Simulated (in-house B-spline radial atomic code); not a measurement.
# Mc⁸⁷⁺: ionisation energy by several methods

Aim: the ionisation energy of Mc⁸⁷⁺ by several methods, each as the difference of two self-consistent energies (Mc⁸⁷⁺ and the next ion, [Ar] 3d9).

The numbers are computed with in-house B-spline radial atomic code version 1 (Dirac-Coulomb, several functionals; spherical all-electron atom at the radial basis limit), except any that are marked as measured or tabulated.

### Step 1. What is computed

```
element       : moscovium (Z = 115)
charge        : +87
electrons     : 28
configuration : [Ar] 3d10
nucleus       : Fermi, rms radius 6.104 fm
```

Outer shells as boxes (Hund's rule):

[Ar] 3d10
```
[Ar] core
3d [↑↓][↑↓][↑↓][↑↓][↑↓]
```

The configuration is taken from the isoelectronic series, and need not be the lowest at this charge.

### Step 2. PBEsol, a GGA

The run's settings:

```ini
Z = 115
electrons = 28.0
configuration = [Ar] 3d10
hamiltonian = dirac
method = pbesol
spin_polarised = False
nucleus = fermi
rms_radius = 6.103572572549927
mass_number = 290
atomic_mass = 290.196235
speed_of_light = 137.035999084
```

Main fields of the result record, rounded:

```text
{
  "status": "converged",
  "scf [iteration, energy, orbital gradient]": [
    [1, -42440.1219702, 15.2],
    [2, -42554.6403536, 1.65],
    [3, -42555.9874006, 0.726],
    [4, -42556.2487437, 0.319],
    [5, -42556.310348, 0.0385],
    [6, -42556.311286, 8.66e-05],
    [7, -42556.311286, 5.25e-07]
  ],
  "energy [hartree]": {"total": -42556.311286, "kinetic": 65728.902465, "nuclear": -112916.832862, "coulomb": 5085.74137455, "xc": -454.122263458},
  "breit [hartree]": {"gaunt": 88.37165, "retardation": -8.249766, "frequency_dependence": -2.703902},
  "qed [hartree]": {"uehling": -37.47428, "wichmann_kroll": 2.396573},
  "recoil [hartree]": 0.04088482,
  "orbitals [hartree, bohr; first row names the columns]": [
    ["name", "occ", "eps", "<r>", "<r^2>", "<1/r>", "r_max", "density_at_nucleus", "small_component", "breit_shift", "hyperfine_A/g_I (MHz)"],
    ["1s1/2", 2.0, -7823.7088, 0.0093198, 0.00012793, 199.49, 0.004889, 13813000.0, 0.22044, 42.107, 1679800000.0],
    ["2s1/2", 2.0, -1809.9605, 0.038077, 0.0017962, 54.202, 0.03278, 3088900.0, 0.055075, 6.3066, 342530000.0],
    ["2p1/2", 2.0, -1777.4753, 0.029191, 0.0011333, 55.42, 0.020839, 741520.0, 0.056016, 10.357, 144010000.0],
    ["2p3/2", 4.0, -1309.6588, 0.043051, 0.0022654, 29.798, 0.033396, "-", 0.041387, 5.114, 3482500.0],
    ["3s1/2", 2.0, -657.89882, 0.099872, 0.011588, 19.198, 0.094101, 794200.0, 0.020042, 1.5988, 86786000.0],
    ["3p1/2", 2.0, -641.82313, 0.091727, 0.0099901, 19.386, 0.085004, 214570.0, 0.020174, 2.4599, 38621000.0],
    ["3p3/2", 4.0, -522.98034, 0.11473, 0.015338, 12.551, 0.10832, "-", 0.016053, 1.2172, 966300.0],
    ["3d3/2", 4.0, -498.01837, 0.097359, 0.01108, 12.397, 0.081309, "-", 0.015806, 1.1032, 517140.0],
    ["3d5/2", 6.0, -477.87058, 0.10348, 0.01239, 11.447, 0.08688, "-", 0.014986, 0.80804, 179090.0]
  ],
  "sum_r [bohr^k]": {"-1": 983.0515, "1": 2.17785, "2": 0.2383448},
  "density_at_nucleus [bohr^-3]": 37304000.0,
  "radius_at_0.001 [bohr]": 0.4014,
  "radius_enclosing [bohr]": {"0.5": 0.07352, "0.9": 0.1424, "0.99": 0.2054},
  "slater [hartree]": {
    "F0(3p1/2,3p1/2)": 9.9086,
    "F0(3p1/2,3p3/2)": 8.6435,
    "G2(3p1/2,3p3/2)": 3.4484,
    "F0(3p1/2,3d3/2)": 9.4599,
    "G1(3p1/2,3d3/2)": 5.4509,
    "F0(3p1/2,3d5/2)": 9.1441,
    "G3(3p1/2,3d5/2)": 3.3071,
    "F0(3p3/2,3p3/2)": 7.8468,
    "F2(3p3/2,3p3/2)": 3.8325,
    "F0(3p3/2,3d3/2)": 8.371,
    "F2(3p3/2,3d3/2)": 3.8383,
    "G1(3p3/2,3d3/2)": 3.828,
    "G3(3p3/2,3d3/2)": 2.5756,
    "F0(3p3/2,3d5/2)": 8.1598,
    "F2(3p3/2,3d5/2)": 3.8724,
    "G1(3p3/2,3d5/2)": 4.0324,
    "G3(3p3/2,3d5/2)": 2.7164,
    "F0(3d3/2,3d3/2)": 9.2899,
    "F2(3d3/2,3d3/2)": 4.6903,
    "F0(3d3/2,3d5/2)": 8.9965,
    "F2(3d3/2,3d5/2)": 4.5812,
    "G2(3d3/2,3d5/2)": 4.3477,
    "G4(3d3/2,3d5/2)": 2.808,
    "F0(3d5/2,3d5/2)": 8.739,
    "F2(3d5/2,3d5/2)": 4.5136,
    "F4(3d5/2,3d5/2)": 2.9189
  },
  "ionisation_energy [hartree]": 490.160716
}
```

Run time: 0.43 s. Hardware: 1 thread, shared host.

The run also solves the next ion with the same method; the record keeps the difference, ionisation_energy. radius_at_0.001 is where the density falls to 0.001 electrons per bohr³.

Radial density 4πr²n(r) and radial functions P(r) = rR(r):

```
r (bohr)     4πr²n    3p3/2   3d5/2
0.000766     67.47   0.0173  0.0001
 0.00107     92.56   0.0311  0.0002
 0.00148     121.8   0.0547  0.0005
 0.00206     154.5   0.0963  0.0013
 0.00286     185.5   0.1666  0.0032
 0.00398     207.7   0.2839  0.0079
 0.00554     213.0   0.4712  0.0193
 0.00770     199.1   0.7511  0.0460
  0.0107     177.7   1.1332  0.1063
  0.0149     173.8   1.5801  0.2371
  0.0207     200.0   1.9394  0.4965
  0.0288     223.6   1.9205  0.9649
  0.0400     200.4   1.1578  1.6805
  0.0556     170.4  -0.4659  2.5380
  0.0773     192.2  -2.3456  3.1544
   0.107     177.2  -3.2298  3.0178
   0.149     77.04  -2.4754  2.0129
   0.208     11.23  -1.0119  0.8059
   0.289    0.4001  -0.1925  0.1632
   0.402  0.001969  -0.0128  0.0124
```

On the record's full grid the radial density has clear maxima near r = 0.0055, 0.029, 0.091 bohr.

### Step 3. LDA (VWN5)

Settings: those of step 2 with these lines changed.

```diff
@@ -4,3 +4,3 @@
 hamiltonian = dirac
-method = pbesol
+method = lda,vwn
 spin_polarised = False
```

Result record:

```text
{
  "status": "converged",
  "iterations": 7,
  "energy [hartree]": {"total": -42541.6744088, "kinetic": 65680.9371881, "nuclear": -112868.196578, "coulomb": 5084.95153786, "xc": -439.366556668},
  "breit [hartree]": {"gaunt": 88.328, "retardation": -8.248356, "frequency_dependence": -2.702883},
  "qed [hartree]": {"uehling": -37.41173, "wichmann_kroll": 2.393767},
  "recoil [hartree]": 0.04087333,
  "orbitals [hartree, bohr; first row names the columns]": [
    ["name", "occ", "eps", "<r>"],
    ["1s1/2", 2.0, -7820.6038, 0.0093238],
    ["2s1/2", 2.0, -1809.3334, 0.038091],
    ["2p1/2", 2.0, -1777.1546, 0.029198],
    ["2p3/2", 4.0, -1309.6171, 0.043054],
    ["3s1/2", 2.0, -657.6684, 0.099902],
    ["3p1/2", 2.0, -641.70456, 0.091737],
    ["3p3/2", 4.0, -522.91128, 0.11476],
    ["3d3/2", 4.0, -497.99307, 0.097361],
    ["3d5/2", 6.0, -477.84253, 0.10349]
  ],
  "sum_r [bohr^k]": {"-1": 982.6249, "1": 2.178144, "2": 0.238413},
  "ionisation_energy [hartree]": 490.134235
}
```

It took 0.39 s on 1 thread, shared host.

### Step 4. AM05, a GGA

Settings: those of step 3 with these lines changed.

```diff
@@ -4,3 +4,3 @@
 hamiltonian = dirac
-method = lda,vwn
+method = am05
 spin_polarised = False
```

Result record:

```text
{
  "status": "converged",
  "iterations": 8,
  "energy [hartree]": {"total": -42544.8627928, "kinetic": 65693.1144493, "nuclear": -112880.527772, "coulomb": 5085.13306216, "xc": -442.582532007},
  "breit [hartree]": {"gaunt": 88.3323, "retardation": -8.247681, "frequency_dependence": -2.702735},
  "qed [hartree]": {"uehling": -37.43376, "wichmann_kroll": 2.39462},
  "recoil [hartree]": 0.04088042,
  "orbitals [hartree, bohr; first row names the columns]": [
    ["name", "occ", "eps", "<r>"],
    ["1s1/2", 2.0, -7820.9659, 0.0093227],
    ["2s1/2", 2.0, -1809.4287, 0.038088],
    ["2p1/2", 2.0, -1777.0365, 0.029199],
    ["2p3/2", 4.0, -1309.5488, 0.043056],
    ["3s1/2", 2.0, -657.73093, 0.099894],
    ["3p1/2", 2.0, -641.70175, 0.091741],
    ["3p3/2", 4.0, -522.91969, 0.11474],
    ["3d3/2", 4.0, -497.99539, 0.097358],
    ["3d5/2", 6.0, -477.84751, 0.10348]
  ],
  "sum_r [bohr^k]": {"-1": 982.7339, "1": 2.177999, "2": 0.2383661},
  "ionisation_energy [hartree]": 490.137907
}
```

Run time: 0.61 s. Hardware: 1 thread, shared host.

### Step 5. The ladder

| method | rung | total energy (hartree) | ΔSCF (eV) | −ε highest (eV) |
| --- | --- | --- | --- | --- |
| LDA (VWN5) | LDA | -42541.6744 | 13337.2 | 13002.8 (3d5/2) |
| PBEsol | GGA | -42556.3113 | 13338.0 | 13003.5 (3d5/2) |
| AM05 | GGA | -42544.8628 | 13337.3 | 13002.9 (3d5/2) |

For the ionisation energy the methods span 0.7 eV, from LDA (VWN5) (13337.2 eV) to PBEsol (13338.0 eV), which is 0.0054 % of the mean. No tabulated value is at hand. Relativistic terms that a run leaves out are large in so heavy an atom.

Members of this set that are not shown: 1 used exact exchange with fractional occupations of an open shell, which is unsound here.

What each method cost (CPU seconds, one thread, shared host; runs marked * also made radial tables):

| method | CPU time |
| --- | --- |
| LDA (VWN5) | 0.39 s |
| PBEsol* | 0.43 s |
| AM05 | 0.61 s |
